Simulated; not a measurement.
# Yb(OMe)3 (C₃H₉O₃Yb): one state, many levels

An exercise on one series of results from a longer session: the logs are not shown, and one member is left open.

The runs use an electronic-structure code, Gaussian basis; as each input shows.

Levels to be run: PBE-D4/def2-TZVP, r2SCAN-D4/def2-TZVP, B3LYP-D4/def2-TZVP, PBE-QIDH/def2-TZVP, PBE-D4/def2-SVP, PBE0-D4/def2-SVP, MP2/def2-TZVP, RPA/def2-TZVP.

### The structure

The doublet was relaxed beforehand with PBE-D4/def2-SVP.

16 atoms, charge 0, spin multiplicity 2.

Atoms are counted from 1 here; the program's logs count them from 0.

Bond lengths: Yb1–O2 2.033 Å, Yb1–O7 2.033 Å, Yb1–O12 2.033 Å, O2–C3 1.380 Å, C3–H4 1.120 Å, C3–H5 1.120 Å, C3–H6 1.119 Å, O7–C8 1.380 Å, C8–H9 1.119 Å, C8–H10 1.120 Å, C8–H11 1.120 Å, O12–C13 1.380 Å, C13–H14 1.120 Å, C13–H15 1.120 Å, C13–H16 1.119 Å. Angles: O2–Yb1–O7 120.0°, O2–Yb1–O12 120.0°, O7–Yb1–O12 120.0°, Yb1–O2–C3 179.9°, O2–C3–H4 112.2°, O2–C3–H5 112.2°, O2–C3–H6 112.8°, H4–C3–H5 105.8°, H4–C3–H6 106.6°, H5–C3–H6 106.6°, Yb1–O7–C8 179.9°, O7–C8–H9 112.7°, O7–C8–H10 112.6°, O7–C8–H11 112.0°, H9–C8–H10 106.9°, H9–C8–H11 106.2°, H10–C8–H11 105.9°, Yb1–O12–C13 179.8° and more.

As a file:

| atom | x (Å) | y (Å) | z (Å) |
| --- | --- | --- | --- |
| Yb1 | -0.00441 | 0.00936 | 0.01376 |
| O2 | 1.92841 | 0.29069 | 0.57767 |
| C3 | 3.24173 | 0.47964 | 0.95831 |
| H4 | 3.75347 | 1.26160 | 0.34064 |
| H5 | 3.85460 | -0.45065 | 0.84304 |
| H6 | 3.34304 | 0.79932 | 2.02610 |
| O7 | -0.90187 | 1.33747 | -1.23657 |
| C8 | -1.51201 | 2.24004 | -2.08418 |
| H9 | -1.27803 | 2.04771 | -3.16191 |
| H10 | -1.21584 | 3.29840 | -1.87069 |
| H11 | -2.62862 | 2.20936 | -1.99622 |
| O12 | -1.03156 | -1.61385 | 0.67907 |
| C13 | -1.72668 | -2.71856 | 1.12794 |
| H14 | -1.04686 | -3.55496 | 1.43209 |
| H15 | -2.40010 | -3.14197 | 0.33909 |
| H16 | -2.37528 | -2.49360 | 2.01184 |

Yb takes a core potential in the def2 sets. No spin-orbit coupling is included.

PBE0-D4/def2-TZVP was run before; its log isn't repeated, and its numbers join the tables.

Set-up of the first run:

start.molden holds the orbitals of an earlier run on this state, given as this run's starting guess.

Input file in.yaml:

```yaml
crystal:
  periodic: [false, false, false]
  atoms:
    - {symbol: Yb, position_ang: [-0.004408, 0.009362, 0.013763]}
    - {symbol: O, position_ang: [1.928413, 0.290687, 0.577667]}
    - {symbol: C, position_ang: [3.241728, 0.479637, 0.958313]}
    - {symbol: H, position_ang: [3.753472, 1.261602, 0.340640]}
    - {symbol: H, position_ang: [3.854604, -0.450648, 0.843043]}
    - {symbol: H, position_ang: [3.343040, 0.799317, 2.026103]}
    - {symbol: O, position_ang: [-0.901875, 1.337473, -1.236566]}
    - {symbol: C, position_ang: [-1.512011, 2.240040, -2.084180]}
    - {symbol: H, position_ang: [-1.278029, 2.047708, -3.161907]}
    - {symbol: H, position_ang: [-1.215839, 3.298400, -1.870688]}
    - {symbol: H, position_ang: [-2.628618, 2.209357, -1.996225]}
    - {symbol: O, position_ang: [-1.031562, -1.613846, 0.679073]}
    - {symbol: C, position_ang: [-1.726680, -2.718560, 1.127943]}
    - {symbol: H, position_ang: [-1.046862, -3.554962, 1.432089]}
    - {symbol: H, position_ang: [-2.400101, -3.141975, 0.339095]}
    - {symbol: H, position_ang: [-2.375282, -2.493602, 2.011837]}
basis:
  gaussian: {orbitals: def2-TZVP, initial_orbitals: start.molden}
magnetization: {spin_polarized: true, initial_magnetization: 1}
hamiltonian: {xc: pbe, dispersion: d4}
scf: {omitted_lower_state_checks: [starts]}
output: {orbitals: {seedname: orbitals}}
```

Started as:

```sh
dft run in.yaml --threads 4 --pin off --events-out ev --progress --plain --max-ram 6963MiB
```

Among the steps run: PBE-D4/def2-TZVP; r2SCAN-D4/def2-TZVP; B3LYP-D4/def2-TZVP; PBE-QIDH/def2-TZVP; PBE-D4/def2-SVP; PBE0-D4/def2-SVP; MP2/def2-TZVP; RPA/def2-TZVP.

One table of the session follows, with a row left open; its other results are not shown here.

It belongs to the step «Levels side by side». 

```
              level  HOMO (eV)  LUMO (eV)  gap (eV)
    PBE-D4/def2-SVP      -4.83      -4.62      0.21
   PBE-D4/def2-TZVP      -5.10      -4.88      0.22
r2SCAN-D4/def2-TZVP      -5.74      -4.73      1.01
 B3LYP-D4/def2-TZVP      -6.87      -3.59      3.28
   PBE0-D4/def2-SVP      -6.86      -2.87      4.00
  PBE0-D4/def2-TZVP          ?          ?         ?
```

Q: Estimate the row for PBE0-D4/def2-TZVP from the others.

As computed: HOMO (eV): -7.09; LUMO (eV): -2.92; gap (eV): 4.17. In the column «HOMO (eV)» it is the lowest.

Time and hardware: 9 timed runs behind this (inputs of 16 atoms) took 9.5 s to 4.2 min of wall time each (median 63 s), on 4 threads of Arm Neoverse V1. Of these: PBE-D4/def2-SVP single point, 9.5 s; PBE-D4/def2-TZVP single point, 15 s; PBE0-D4/def2-SVP single point, 32 s; r2SCAN-D4/def2-TZVP single point, 88 s; B3LYP-D4/def2-TZVP single point, 2.4 min; PBE0-D4/def2-TZVP single point, 2.6 min. Each time covers all that its run computed. The hosts were shared with other jobs. The program was a development build.
